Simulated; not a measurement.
# CH2O2 (formic acid) at RPA@PBE0/cc-pVTZ

Aim: the electronic atomisation energy of CH2O2 (formic acid) at RPA@PBE0/cc-pVTZ, from 4 runs. 

The calculation is run with an electronic-structure code.

49 further runs of the same task are left out: 49 set aside as unsound or not needed.

## Step 1: Starting point

CH2O2: 5 atoms, total charge 0, spin state singlet. As SMILES, `O=CO`. The shape is that of a PBE0-D4/def2-TZVP optimisation. This is one conformer, not always the lowest.

Bond lengths: O1–C2 1.194 Å, C2–O3 1.335 Å, C2–H4 1.099 Å, O3–H5 0.969 Å. Angles: O1–C2–O3 125.1°, O1–C2–H4 125.1°, O3–C2–H4 109.8°, C2–O3–H5 107.3°.

## Step 2: A single-point energy at RPA@PBE0/cc-pVTZ

Contents of run.yaml:

```yaml
crystal:
  periodic: [false, false, false]
  atoms:
    - {symbol: O, position_ang: [-0.387130, -0.425720, 1.205310]}
    - {symbol: C, position_ang: [-0.230880, -0.347230, 0.024010]}
    - {symbol: O, position_ang: [0.456980, 0.613310, -0.598030]}
    - {symbol: H, position_ang: [-0.631770, -1.055030, -0.715060]}
    - {symbol: H, position_ang: [0.792790, 1.214660, 0.083770]}
basis:
  gaussian:
    orbitals: cc-pVTZ
hamiltonian:
  xc: pbe0
accuracy: high
correlation:
  method: rpa
  frozen_orbitals: {C: 1, H: 0, O: 1}
```

The run is started by

```sh
$ dft run run.yaml --threads 1 --pin off --max-ram 3480MiB --events-out events.jsonl --progress --plain --runs-dir runs
```

Output:

```text
Warning: RAYON_NUM_THREADS=1 ignored (pool sized by the plan → 1); use --threads N
Functional definition: PBE0
  name "PBE0"
  parameter a = 0.25
  parameter kappa = 0.804
  parameter beta = 0.06672455060314922
  exchange = (1 - a)*pbe_x(kappa = kappa, mu = beta*pi^2/3) + a*exact_x
  correlation = pbe_c(beta = beta)
2047 factors; integrals over basis functions are off by at most 3.3e-9 eV
mean field evaluation 1: about -5156.1211 eV, gradient 5.1e1 eV
mean field evaluation 2: about -5156.1189 eV, gradient 5.1e1 eV
mean field evaluation 4: about -5159.7854 eV, gradient 1.5e1 eV
mean field evaluation 8: about -5160.1509 eV, gradient 2.1e-1 eV
mean field evaluation 16: about -5160.1509 eV, gradient 4.0e-6 eV
mean field -5160.15091771 eV, -189.6320485498 hartree, gradient 1.2e-8 eV, S^2 0.000000; 0 other end points of the search recorded, 0 dependent functions left out
3 core orbitals not correlated: weight in the atoms' cores, before any rotation towards them, 1.000 or more for the frozen orbitals, at most 0.000 for the correlated occupied ones
reference -5138.11519848 eV, -188.8222508046 hartree; 9, 9 occupied and 106, 106 virtual orbitals, 2047 factors
Total energy: -5162.19317945 eV, -189.7071002845 hartree
```

Run time: 11 s. Hardware: 1 thread of Arm Neoverse V2, shared host; peak memory 0.39 GiB.

## Step 3: The C atom, same level

Contents of run.yaml:

```yaml
crystal:
  periodic: [false, false, false]
  atoms:
    - {symbol: C, position_ang: [0.000000, 0.000000, 0.000000]}
basis:
  gaussian: {orbitals: cc-pVTZ}
magnetization: {spin_polarized: true, initial_magnetization: 2}
hamiltonian: {xc: {name: PBE0}}
correlation: {method: rpa, frozen_orbitals: {C: 1}}
accuracy: high
```

Run the same way, it converges to -37.83204 Eh (log not shown).

## Step 4: The H atom at the same level

Contents of job.yaml:

```yaml
crystal:
  periodic: [false, false, false]
  atoms:
    - {symbol: H, position_ang: [0.000000, 0.000000, 0.000000]}
basis:
  gaussian: {orbitals: cc-pVTZ}
magnetization: {spin_polarized: true, initial_magnetization: 1}
hamiltonian: {xc: {name: PBE0}}
correlation: {method: rpa, frozen_orbitals: {H: 0}}
accuracy: high
```

Run the same way, it converges to -0.51611 Eh (log not shown).

## Step 5: The O atom at the same level

Contents of run.yaml:

```yaml
crystal:
  periodic: [false, false, false]
  atoms:
    - symbol: O
      position_ang: [0.000000, 0.000000, 0.000000]
basis:
  gaussian: {orbitals: cc-pVTZ}
magnetization: {spin_polarized: true, initial_magnetization: 2}
hamiltonian: {xc: pbe0}
correlation: {method: rpa, frozen_orbitals: {O: 1}}
accuracy: high
```

The run is started by

```sh
$ dft run run.yaml --threads 1 --pin off --max-ram 3480MiB --events-out events.jsonl --progress --plain --runs-dir runs
```

Output (excerpt; [...] marks lines left out):

```text
Warning: RAYON_NUM_THREADS=1 ignored (pool sized by the plan → 1); use --threads N
[... 2 set-up lines as earlier in the session ...]
[...]
299 factors; integrals over basis functions are off by at most 2.4e-9 eV
[...]
mean field -2041.24223938 eV, -75.0142686934 hartree, gradient 7.2e-9 eV, S^2 2.003065; 0 other end points of the search recorded, 0 dependent functions left out
1 core orbitals not correlated: weight in the atoms' cores, before any rotation towards them, 1.000 or more for the frozen orbitals, at most 0.000 for the correlated occupied ones
reference -2035.65493578 eV, -74.8089390733 hartree; 4, 2 occupied and 25, 27 virtual orbitals, 299 factors
Total energy: -2042.20971105 eV, -75.0498226217 hartree
```

Wall time 0.48 s (1 thread of Arm Neoverse V2, shared host).

## Step 6: Results

At RPA@PBE0/cc-pVTZ, 3 core orbitals frozen:

| quantity | value |
| --- | --- |
| molecule: total energy | -189.70710 Eh |
| molecule: RPA correlation energy (valence) | -884.8 mEh |
| C atom: total energy | -37.83204 Eh |
| C atom: RPA correlation energy (valence) | -142.7 mEh |
| C atom: ⟨S²⟩ of the reference determinant | 2.003 |
| H atom: total energy | -0.51611 Eh |
| H atom: RPA correlation energy | -16.5 mEh |
| H atom: ⟨S²⟩ of the reference determinant | 0.750 |
| O atom: total energy | -75.04982 Eh |
| O atom: RPA correlation energy (valence) | -240.9 mEh |
| O atom: ⟨S²⟩ of the reference determinant | 2.003 |
| electronic atomisation energy | 20.224 eV |

Taking the molecule apart into free atoms costs 20.22 eV (466 kcal/mol), before zero-point energy and without spin-orbit coupling.
